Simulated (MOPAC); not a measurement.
**PM6-DH+ (COSMO benzene) run of doublet [CH10N2OSi2]+**

Aim: a structure relaxation of doublet [CH10N2OSi2]+. Input form: an ASE script.

Program for the calculation: MOPAC 23.2.5.

### Step 1. The system as given

The species is [CH10N2OSi2]+ (16 atoms), meant as a doublet with charge +1. As SMILES of the parent species, `N[SiH2]C(N)O[SiH3]`. The shape comes from a force field and isn't a relaxed structure. This is one conformer, not always the lowest. That shape belongs to the parent species and isn't relaxed for this state. The run starts from this shape.

Bond lengths: N1–Si2 1.717 Å, Si2–C3 1.989 Å, C3–N4 1.453 Å, C3–O5 1.394 Å, O5–Si6 1.685 Å, N1–H7 0.965 Å, N1–H8 1.007 Å, Si2–H9 1.514 Å, Si2–H10 1.478 Å, C3–H11 1.126 Å, N4–H12 1.038 Å, N4–H13 1.121 Å, Si6–H14 1.481 Å, Si6–H15 1.455 Å, Si6–H16 1.477 Å. Some angles: N1–Si2–C3 111.7°, Si2–C3–N4 105.8°, Si2–C3–O5 116.1°, N4–C3–O5 110.8°, C3–O5–Si6 119.4°, N1–Si2–H9 105.8°, N1–Si2–H10 107.0°, C3–Si2–H9 110.0°, C3–Si2–H10 113.2°, Si2–N1–H7 110.6°.

### Step 2. A geometry optimisation at PM6-DH+ (COSMO benzene)

Input file mol.xyz:

```xyz
16

N      0.705400    -2.102000    -1.221000
Si     1.336600    -0.812800    -0.278000
C      0.147800     0.781000    -0.323500
N      0.110700     1.208800    -1.711700
O     -1.141900     0.597700     0.173600
Si    -1.433500     0.819600     1.817800
H      1.259700    -2.887400    -1.138000
H     -0.215900    -2.279800    -0.856700
H      1.433000    -1.346100     1.135200
H      2.699200    -0.537100    -0.780600
H      0.701900     1.577500     0.247100
H     -0.337700     0.414200    -2.205700
H     -0.742800     1.934100    -1.745200
H     -0.683500    -0.198800     2.588100
H     -0.988600     2.140600     2.233800
H     -2.873300     0.667800     2.108800
```

Input file calc.py:

```python
from ase.calculators.mopac import MOPAC
from ase.optimize import BFGS
from ase.io import read

atoms = read("mol.xyz")
calc = MOPAC(label="job", method="PM6-DH+", task="1SCF GRADIENTS EPS=2.27 AUX(PRECISION=9) THREADS=1 UHF DOUBLET", charge=1)
atoms.calc = calc
opt = BFGS(atoms, trajectory="opt.traj")
done = opt.run(fmax=0.05, steps=80)
print("converged:", done)
energy = atoms.get_potential_energy()
print(f"heat of formation: {energy:.6f} eV")
print("dipole (e A):", atoms.get_dipole_moment().round(4))
print("final positions (A):")
for atom in atoms:
    print(f"{atom.symbol:2s} {atom.x:11.6f} {atom.y:11.6f} {atom.z:11.6f}")
```

Run with:

```sh
export ASE_MOPAC_COMMAND="mopac PREFIX.mop > /dev/null 2>&1"
python calc.py
```

What it wrote:

```text
Step          Energy          fmax
BFGS:    0         5.838704        4.612578
BFGS:    1         5.109653        1.839220
BFGS:    2         4.827047        1.120562
BFGS:    3         4.659490        1.239346
BFGS:    4         4.469440        1.070064
BFGS:    5         4.344289        0.744573
BFGS:    6         4.259497        0.611269
BFGS:    7         4.205652        0.485011
BFGS:    8         4.156103        0.529879
BFGS:    9         4.116362        0.487782
BFGS:   10         4.090074        0.458410
BFGS:   11         4.059284        0.428462
BFGS:   12         4.033486        0.407449
BFGS:   13         4.012959        0.318024
BFGS:   14         4.002143        0.292974
BFGS:   15         3.996759        0.221514
BFGS:   16         3.989949        0.261402
BFGS:   17         3.977408        0.342401
BFGS:   18         3.965569        0.373384
BFGS:   19         3.950554        0.344193
BFGS:   20         3.937176        0.294266
BFGS:   21         3.924895        0.296359
BFGS:   22         3.910133        0.371701
BFGS:   23         3.893855        0.389526
BFGS:   24         3.872771        0.361643
BFGS:   25         3.860318        0.219419
BFGS:   26         3.851297        0.292623
BFGS:   27         3.839021        0.374356
BFGS:   28         3.827368        0.363286
BFGS:   29         3.796101        0.443931
BFGS:   30         3.779824        0.503496
BFGS:   31         3.758812        0.285853
BFGS:   32         3.743456        0.326263
BFGS:   33         3.724295        0.305420
BFGS:   34         3.707160        0.268944
BFGS:   35         3.691238        0.379406
BFGS:   36         3.705480        1.139640
BFGS:   37         3.657433        0.514229
BFGS:   38         3.644569        0.307583
BFGS:   39         3.627651        0.331987
BFGS:   40         3.613333        0.663552
BFGS:   41         3.592965        0.443784
BFGS:   42         3.576128        0.434022
BFGS:   43         3.472295        0.911453
BFGS:   44         3.431736        1.745331
BFGS:   45         3.377931        0.736559
BFGS:   46         3.323246        0.581025
BFGS:   47         3.264415        1.052930
BFGS:   48         3.220429        0.595493
BFGS:   49         3.165191        0.389779
BFGS:   50         3.141996        0.379164
BFGS:   51         3.123505        0.433258
BFGS:   52         3.098871        0.334003
BFGS:   53         3.083303        0.339365
BFGS:   54         3.074099        0.431107
BFGS:   55         3.066537        0.261432
BFGS:   56         3.058621        0.223776
BFGS:   57         3.052099        0.300198
BFGS:   58         3.044331        0.225565
BFGS:   59         3.041060        0.159735
BFGS:   60         3.035205        0.147309
BFGS:   61         3.030811        0.141037
BFGS:   62         3.025826        0.123961
BFGS:   63         3.023680        0.124753
BFGS:   64         3.021335        0.128530
BFGS:   65         3.024366        0.131836
BFGS:   66         3.021915        0.165433
BFGS:   67         3.018063        0.118864
BFGS:   68         3.016154        0.115628
BFGS:   69         3.017736        0.094303
BFGS:   70         3.014350        0.061999
BFGS:   71         3.013901        0.048977
converged: True
heat of formation: 3.013901 eV
dipole (e A): [ 0.3787 -0.0477 -1.3331]
final positions (A):
N     0.721113   -2.162843   -1.032931
Si    1.539069   -0.875966   -0.276653
C     0.363725    0.828896   -0.277963
N    -0.282841    0.996116   -1.520785
O    -0.567053    0.844922    0.718720
Si   -1.595387    0.841462    2.002001
H     0.806498   -2.457825   -2.002050
H     0.079140   -2.804503   -0.568217
H     1.733277   -1.044031    1.156337
H     2.651808   -0.380404   -1.077731
H     1.168237    1.611862   -0.049876
H    -1.289971    0.882100   -1.605018
H     0.223287    1.183935   -2.379830
H    -1.172706   -0.258237    2.868250
H    -1.469998    2.150675    2.639225
H    -2.931094    0.621135    1.450527
```

The calculator wrote job.mop:

```
PM6-DH+ 1SCF GRADIENTS EPS=2.27 AUX(PRECISION=9) THREADS=1 UHF DOUBLET DISP RELSCF=0.0001 CHARGE=1 
Title: ASE calculation

 N  0.721113000956019 1 -2.1628429053289926 1 -1.0329306956092836 1
 Si 1.53906871035155 1 -0.8759656202977733 1 -0.27665263354045905 1
 C  0.36372482163258474 1 0.8288957698080567 1 -0.27796265217094235 1
 N  -0.28284087250809825 1 0.9961161752116835 1 -1.5207851263384604 1
 O  -0.5670525631645525 1 0.8449219289574721 1 0.7187198767417073 1
 Si -1.5953871370755408 1 0.8414623771988244 1 2.0020009677543005 1
 H  0.8064980341776627 1 -2.45782498065043 1 -2.0020503324951076 1
 H  0.07914025770323875 1 -2.804502631888429 1 -0.5682171562711837 1
 H  1.7332773326093767 1 -1.0440306647927622 1 1.1563369716019605 1
 H  2.651807871841331 1 -0.38040440300571926 1 -1.0777307303725407 1
 H  1.16823708061155 1 1.611862410027611 1 -0.04987628776845401 1
 H  -1.2899713966086626 1 0.8821001296379599 1 -1.6050180374271537 1
 H  0.22328749687397811 1 1.183935169566966 1 -2.379830003111468 1
 H  -1.1727057471169084 1 -0.25823664828716564 1 2.8682500651674974 1
 H  -1.4699977178542192 1 2.150675446458688 1 2.6392248159345284 1
 H  -2.9310937786278393 1 0.6211351010057532 1 1.4505267152851673 1
```

It took 6.9 s on 1 thread of Arm Neoverse N1, shared host.

Step by step:

| step | energy from the first frame kept (eV) | largest force (eV/Å) |
| --- | --- | --- |
| 0 | 0.0000 | 4.6126 |
| 3 | -1.1792 | 1.2393 |
| 6 | -1.5792 | 0.6113 |
| 9 | -1.7223 | 0.4878 |
| 12 | -1.8052 | 0.4074 |
| 15 | -1.8419 | 0.2215 |
| 18 | -1.8731 | 0.3734 |
| 21 | -1.9138 | 0.2964 |
| 24 | -1.9659 | 0.3616 |
| 27 | -1.9997 | 0.3744 |
| 30 | -2.0589 | 0.5035 |
| 33 | -2.1144 | 0.3054 |
| 36 | -2.1332 | 1.1396 |
| 39 | -2.2111 | 0.3320 |
| 42 | -2.2626 | 0.4340 |
| 45 | -2.4608 | 0.7366 |
| 48 | -2.6183 | 0.5955 |
| 51 | -2.7152 | 0.4333 |
| 54 | -2.7646 | 0.4311 |
| 57 | -2.7866 | 0.3002 |
| 60 | -2.8035 | 0.1473 |
| 63 | -2.8150 | 0.1248 |
| 66 | -2.8168 | 0.1654 |
| 69 | -2.8210 | 0.0943 |
| 71 | -2.8248 | 0.0490 |

After the run. Bond lengths: N1–Si2 1.702 Å, Si2–C3 2.071 Å, C3–N4 1.411 Å, C3–O5 1.364 Å, O5–Si6 1.644 Å, N1–H7 1.017 Å, N1–H8 1.020 Å, Si2–H9 1.456 Å, Si2–H10 1.458 Å, C3–H11 1.146 Å, N4–H12 1.017 Å, N4–H13 1.015 Å, Si6–H14 1.462 Å, Si6–H15 1.461 Å, Si6–H16 1.462 Å. Some angles: N1–Si2–C3 110.5°, Si2–C3–N4 111.0°, Si2–C3–O5 113.4°, N4–C3–O5 109.2°, C3–O5–Si6 175.6°, N1–Si2–H9 114.5°, N1–Si2–H10 112.3°, C3–Si2–H9 99.9°, C3–Si2–H10 98.8°, Si2–N1–H7 127.1°.

### Step 3. Summary of results

Level: PM6-DH+ (COSMO benzene).

| quantity | value |
| --- | --- |
| total energy at the end | -38.59729 Eh |
| HOMO energy (α spin) | -12.01 eV |
| dispersion energy | -4.39 kJ/mol |
| heat of formation | 69.5 kcal/mol |
| ⟨S²⟩ | 0.758 |

At the final geometry: Bond lengths: N1–Si2 1.702 Å, Si2–C3 2.071 Å, C3–N4 1.411 Å, C3–O5 1.364 Å, O5–Si6 1.644 Å, N1–H7 1.017 Å, N1–H8 1.020 Å, Si2–H9 1.456 Å, Si2–H10 1.458 Å, C3–H11 1.146 Å, N4–H12 1.017 Å, N4–H13 1.015 Å, Si6–H14 1.462 Å, Si6–H15 1.461 Å, Si6–H16 1.462 Å. Some angles: N1–Si2–C3 110.5°, Si2–C3–N4 111.0°, Si2–C3–O5 113.4°, N4–C3–O5 109.2°, C3–O5–Si6 175.6°, N1–Si2–H9 114.5°, N1–Si2–H10 112.3°, C3–Si2–H9 99.9°, C3–Si2–H10 98.8°, Si2–N1–H7 127.1°. The optimisation took 71 steps and changed the energy by -2.825 eV.
